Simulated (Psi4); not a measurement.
# wB97X-D/def2-QZVPPD (core potential, sweep point 7) run of INa (Sodium Iodide)

Aim: the vertical singlet–triplet gap of INa (Sodium Iodide) at wB97X-D/def2-QZVPPD (core potential, sweep point 7), from 2 runs. The job is set up through a Python script.

The calculation is run with Psi4 1.11.

### Step 1. Starting point

The species is INa (2 atoms), typed as a singlet with charge 0. As SMILES, `[Na][I]`. The shape comes from GFN2-xTB, which is rough for such elements, and wasn't checked as a minimum.

Bond lengths: Na1–I2 2.803 Å.

### Step 2. The energy at wB97X-D/def2-QZVPPD (core potential, sweep point 7)

Contents of run.py:

```python
import psi4

psi4.set_memory('1600 MB')
psi4.set_num_threads(1)
psi4.core.set_output_file('output.dat', False)

geom = psi4.geometry("""
0 1
Na     0.000000     0.000000     0.000000
I      0.000000     0.000000     2.803120
symmetry c1
""")

psi4.set_options(dict(basis='def2-QZVPPD', reference='rks', puream=True, scf_type='pk', dft_radial_points=99, dft_spherical_points=590))

E, wfn = psi4.energy('wb97x-d', return_wfn=True)
print('E =', round(E, 9))
for k, v in sorted(psi4.core.scalar_variables().items()):
    print(f'{k:45s} {v:18.10f}')
```

Run with:

```console
$ python run.py
```

output.dat:

```text
=> Loading Basis Set <=

    Name: DEF2-QZVPPD
    Role: ORBITAL
    Keyword: BASIS

    !!!  WARNING: ECP capability is in beta. Please check occupations closely.  !!!

   => WB97X-D: Empirical Dispersion <=

    Chai and Head-Gordon Dispersion Correction

        s6 =       1.000000

         ---------------------------------------------------------
                                   SCF
                              RKS Reference
                        1 Threads,   1525 MiB Core
         ---------------------------------------------------------

  ==> Geometry <==

    Molecular point group: c1
    Full point group: C_inf_v

    Geometry (in Angstrom), charge = 0, multiplicity = 1:

       Center              X                  Y                   Z               Mass
    ------------   -----------------  -----------------  -----------------  -----------------
         NA           0.000000000000     0.000000000000    -2.373196331408    22.989769282000
         I            0.000000000000     0.000000000000     0.429923668592   126.904471900000

  Running in c1 symmetry.

  Rotational constants: A = ************  B =      0.11023  C =      0.11023 [cm^-1]
  Rotational constants: A = ************  B =   3304.51120  C =   3304.51120 [MHz]
  Nuclear repulsion =   51.914913715520569

  Charge       = 0
  Multiplicity = 1
[... 76 lines left out ...]
    Weights Tolerance      =       1.00E-15
[... 62 lines left out ...]
   @RKS iter SAD:  -457.41820999986743   -4.57418e+02   0.00000e+00
[... 1 line left out ...]
   @RKS iter   2:  -459.68074689693657   -1.28192e-01   7.69900e-03 ADIIS/DIIS
[... 1 line left out ...]
   @RKS iter   4:  -460.15620616209765   -3.86752e-03   3.86000e-04 ADIIS/DIIS
[... 1 line left out ...]
   @RKS iter   6:  -460.15729427677002   -1.11900e-04   1.78656e-05 DIIS
[... 1 line left out ...]
   @RKS iter   8:  -460.15731296291835   -1.81797e-06   1.44793e-06 DIIS
[... 1 line left out ...]
  Energy and wave function converged.
[... 20 lines left out ...]
      19A     -0.021220    20A      0.021189    21A      0.021189
      22A      0.030990    23A      0.045347    24A      0.069206
      25A      0.078314    26A      0.078314    27A      0.085319
[... 40 lines of this table left out ...]
     148A     79.904322   149A    126.322322

    Final Occupation by Irrep:
              A
    DOCC [    18 ]
    NA   [    18 ]
    NB   [    18 ]

  @RKS Final Energy:  -460.15731309736060

   => Energetics <=

    Nuclear Repulsion Energy =             51.9149137155205693
    One-Electron Energy =                -851.5706402634887127
    Two-Electron Energy =                 365.4210549157181731
    DFT Exchange-Correlation Energy =     -25.9213908403118261
    Empirical Dispersion Energy =          -0.0012506247988244
    VV10 Nonlocal Energy =                  0.0000000000000000
    Total Energy =                       -460.1573130973605998

Computation Completed

Properties will be evaluated at   0.000000,   0.000000,   0.000000 [a0]

Properties computed using the SCF density matrix

 Multipole Moments:

 ------------------------------------------------------------------------------------
     Multipole            Electronic (a.u.)      Nuclear  (a.u.)        Total (a.u.)
 ------------------------------------------------------------------------------------

 L = 1.  Multiply by 2.5417464519 to convert [e a0] to [Debye]
 Dipole X            :          0.0000080            0.0000000            0.0000080
 Dipole Y            :          0.0000077            0.0000000            0.0000077
 Dipole Z            :         25.1982925          -29.0206525           -3.8223600
 Magnitude           :                                                    3.8223600

 ------------------------------------------------------------------------------------

	total time  =         21 seconds =       0.35 minutes
```

The script printed:

```text
E = -460.157313097
CURRENT ENERGY                                   -460.1573130974
CURRENT REFERENCE ENERGY                         -460.1573130974
DD SOLVATION ENERGY                                 0.0000000000
DFT FUNCTIONAL TOTAL ENERGY                      -460.1560624726
DFT TOTAL ENERGY                                 -460.1573130974
DFT VV10 ENERGY                                     0.0000000000
DFT XC ENERGY                                     -25.9213908403
DISPERSION CORRECTION ENERGY                       -0.0012506248
GRID ELECTRONS ALPHA                               17.9999997041
GRID ELECTRONS BETA                                17.9999997041
GRID ELECTRONS TOTAL                               35.9999994081
NUCLEAR REPULSION ENERGY                           51.9149137155
ONE-ELECTRON ENERGY                              -851.5706402635
PCM POLARIZATION ENERGY                             0.0000000000
PE ENERGY                                           0.0000000000
SCF ITERATION ENERGY                             -460.1573130974
SCF ITERATIONS                                      9.0000000000
SCF TOTAL ENERGY                                 -460.1573130974
TWO-ELECTRON ENERGY                               365.4210549157
WB97X-D DISPERSION CORRECTION ENERGY               -0.0012506248
XC GRID RADIAL POINTS                              99.0000000000
XC GRID SPHERICAL POINTS                          590.0000000000
XC GRID TOTAL POINTS                           113016.0000000000
```

It took 22 s on 1 thread of AMD EPYC 9R45 (Zen 5), shared host; peak memory 1.3 GiB.

### Step 3. The triplet at the same level

Contents of calc.py:

```python
import psi4

psi4.set_memory(1600000000)
psi4.set_num_threads(1)
psi4.core.set_output_file('psi4.out', False)

m = psi4.geometry("""
0 3
Na     0.000000     0.000000     0.000000
I      0.000000     0.000000     2.803120
symmetry c1
""")

options = {'basis': 'def2-QZVPPD', 'reference': 'uks', 'puream': True, 'scf_type': 'pk', 'dft_radial_points': 99, 'dft_spherical_points': 590, 'maxiter': 150}
psi4.set_options(options)

energy_value = psi4.energy('wb97x-d')
print(f'total energy {energy_value:.8f} hartree = {energy_value * 27.211386:.5f} eV')
```

Run with:

```console
$ python calc.py
```

psi4.out (excerpt; [...] marks lines left out):

```text
[...]
    !!!  WARNING: ECP capability is in beta. Please check occupations closely.  !!!
[...]
  Running in c1 symmetry.
[...]
  Nuclear repulsion =   51.914913715520569
[...]
  Multiplicity = 3
[...]
   @UKS iter   2:  -459.85072873273168   -3.41105e-01   5.52865e-03 DIIS/ADIIS
[...]
   @UKS iter  12:  -460.01804512521369   -5.22809e-07   7.49126e-07 DIIS
[...]
   @S^2 Observed:                2.002891370E+00
[...]
  @UKS Final Energy:  -460.01804512521369
   => Energetics <=
    Nuclear Repulsion Energy =             51.9149137155205693
    One-Electron Energy =                -848.2820058197969502
    Two-Electron Energy =                 362.1903434200280572
    DFT Exchange-Correlation Energy =     -25.8400458161665298
    Empirical Dispersion Energy =          -0.0012506247988244
    VV10 Nonlocal Energy =                  0.0000000000000000
    Total Energy =                       -460.0180451252136891
[...]
 Multipole Moments:
 ------------------------------------------------------------------------------------
     Multipole            Electronic (a.u.)      Nuclear  (a.u.)        Total (a.u.)
 ------------------------------------------------------------------------------------
 L = 1.  Multiply by 2.5417464519 to convert [e a0] to [Debye]
 Dipole X            :          0.0050289            0.0000000            0.0050289
 Dipole Y            :          0.0009281            0.0000000            0.0009281
 Dipole Z            :         30.5635780          -29.0206525            1.5429255
 Magnitude           :                                                    1.5429340
[...]
```

Standard output:

```text
total energy -460.01804513 hartree = -12517.72859 eV
```

It took 34 s on 1 thread of AMD EPYC 9R45 (Zen 5), shared host; peak memory 1.3 GiB.

### Step 4. Results

Level: wB97X-D/def2-QZVPPD (core potential, sweep point 7).

```
                                        quantity          value
                           singlet: total energy  -460.15731 Eh
                          singlet: dipole moment         9.72 D
                            singlet: HOMO energy       -7.54 eV
                            singlet: LUMO energy       -0.58 eV
                          singlet: HOMO–LUMO gap        6.97 eV
                      singlet: dispersion energy   -3.28 kJ/mol
                           triplet: total energy  -460.01805 Eh
                          triplet: dipole moment         3.92 D
     triplet: HOMO energy (highest over α and β)       -4.29 eV
                      triplet: dispersion energy   -3.28 kJ/mol
                                   triplet: ⟨S²⟩          2.003
vertical energy of the triplet above the singlet       3.790 eV
```

What this shows: At this shape the triplet lies 3.79 eV (87 kcal/mol) above the singlet.
